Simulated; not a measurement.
A first try at a rigid torsion scan of C2H7AlOSi, SMILES OC=[C]([AlH2])[SiH3], using the program, Python API.

`torsion_c2h7alosi.py`:
```python
# -*- coding: utf-8 -*-
import dft as az
from ase import Atoms

BASIS_SET = "6-31G*"
XC = "PBE"
VDW = "d3bj"
NET_CHARGE = -1
FMAX = 0.02

atoms = Atoms(["O", "C", "C", "Al", "Si", "H", "H", "H", "H", "H", "H", "H"], positions=[
    (-0.2903, 2.1558, 1.1529),
    (0.5076, 1.285, 0.5137),
    (0.059, 0.1217, -0.005),
    (-1.6957, -0.5531, 0.083),
    (1.3155, -1.031, -0.7892),
    (-1.3326, 2.0669, 1.2522),
    (1.5853, 1.5562, 0.445),
    (-2.0671, -1.978, -0.5433),
    (-2.9373, 0.3037, 0.8025),
    (2.4445, -0.2522, -1.2917),
    (0.6609, -1.7692, -1.8432),
    (1.8271, -1.9609, 0.2571),
])

first = az.Crystal.molecule_from_ase(atoms).calculation()
first = first.basis(gaussian=BASIS_SET)
first = first.functional(XC, dispersion=VDW)
first = first.charge(NET_CHARGE)
first = first.relax(force_tolerance=FMAX, max_steps=30)
atoms.positions = first.run(threads=1, pin="off").report["positions_ang"]

start = atoms.get_dihedral(1, 2, 3, 7)
energies = {}
for turn in range(0, 360, 30):
    turned = atoms.copy()
    turned.set_dihedral(1, 2, 3, 7, start + turn, indices=[3, 7, 8])
    model = (
        az.Crystal.molecule_from_ase(turned).calculation()
        .basis(gaussian=BASIS_SET)
        .functional(XC, dispersion=VDW)
        .charge(NET_CHARGE)
    )
    energies[round((start + turn) % 360)] = model.run(threads=1, pin="off").report["free_energy_ev"]
floor = min(energies.values())
print("dihedral C1-C2-Al3-H7 (deg)   E - E(min) (kcal/mol)")
for angle, e in sorted(energies.items()):
    print(f"{angle:8d} {23.060548 * (e - floor):14.3f}  " + "#" * int(30 * (e - floor) / max(max(energies.values()) - floor, 1e-9)))
```

```console
$ python torsion_c2h7alosi.py
dihedral C1-C2-Al3-H7 (deg)   E - E(min) (kcal/mol)
      19          3.195  ####################
      49          3.864  ########################
      79          3.193  ####################
     109          2.929  ##################
     139          3.520  ######################
     169          3.849  ########################
     199          1.913  ############
     229          0.000
     259          1.896  ###########
     289          4.781  ##############################
     319          4.213  ##########################
     349          2.537  ###############
```

No error stopped it. What is wrong with the input all the same?

The fault: the net charge is wrong for this system. Mended:

```diff
--- before
+++ after
@@ -7,3 +7,2 @@
 VDW = "d3bj"
-NET_CHARGE = -1
 FMAX = 0.02
@@ -28,4 +27,3 @@
 first = first.functional(XC, dispersion=VDW)
-first = first.charge(NET_CHARGE)
-first = first.relax(force_tolerance=FMAX, max_steps=30)
+first = first.relax(force_tolerance=FMAX, max_steps=80)
 atoms.positions = first.run(threads=1, pin="off").report["positions_ang"]
@@ -41,3 +39,2 @@
         .functional(XC, dispersion=VDW)
-        .charge(NET_CHARGE)
     )
```

With that change:

`python torsion_c2h7alosi.py` gives:
```text
dihedral C1-C2-Al3-H7 (deg)   E - E(min) (kcal/mol)
      30          2.752  #########
      60          6.907  ######################
      90          9.030  ##############################
     120          6.810  ######################
     150          2.277  #######
     180          0.000
     210          2.260  #######
     240          6.785  ######################
     270          9.021  #############################
     300          6.924  #######################
     330          2.773  #########
     360          0.711  ##
```

The scan is rigid and the energies are electronic, in a modest basis. With rigid groups the curve can differ much from the relaxed path, the start wasn't checked as a minimum of this torsion, and equivalent turns needn't return to the same energy. Finished in 110 s on 1 thread of Arm Neoverse V1 (shared host), peak memory 0.23 GiB.
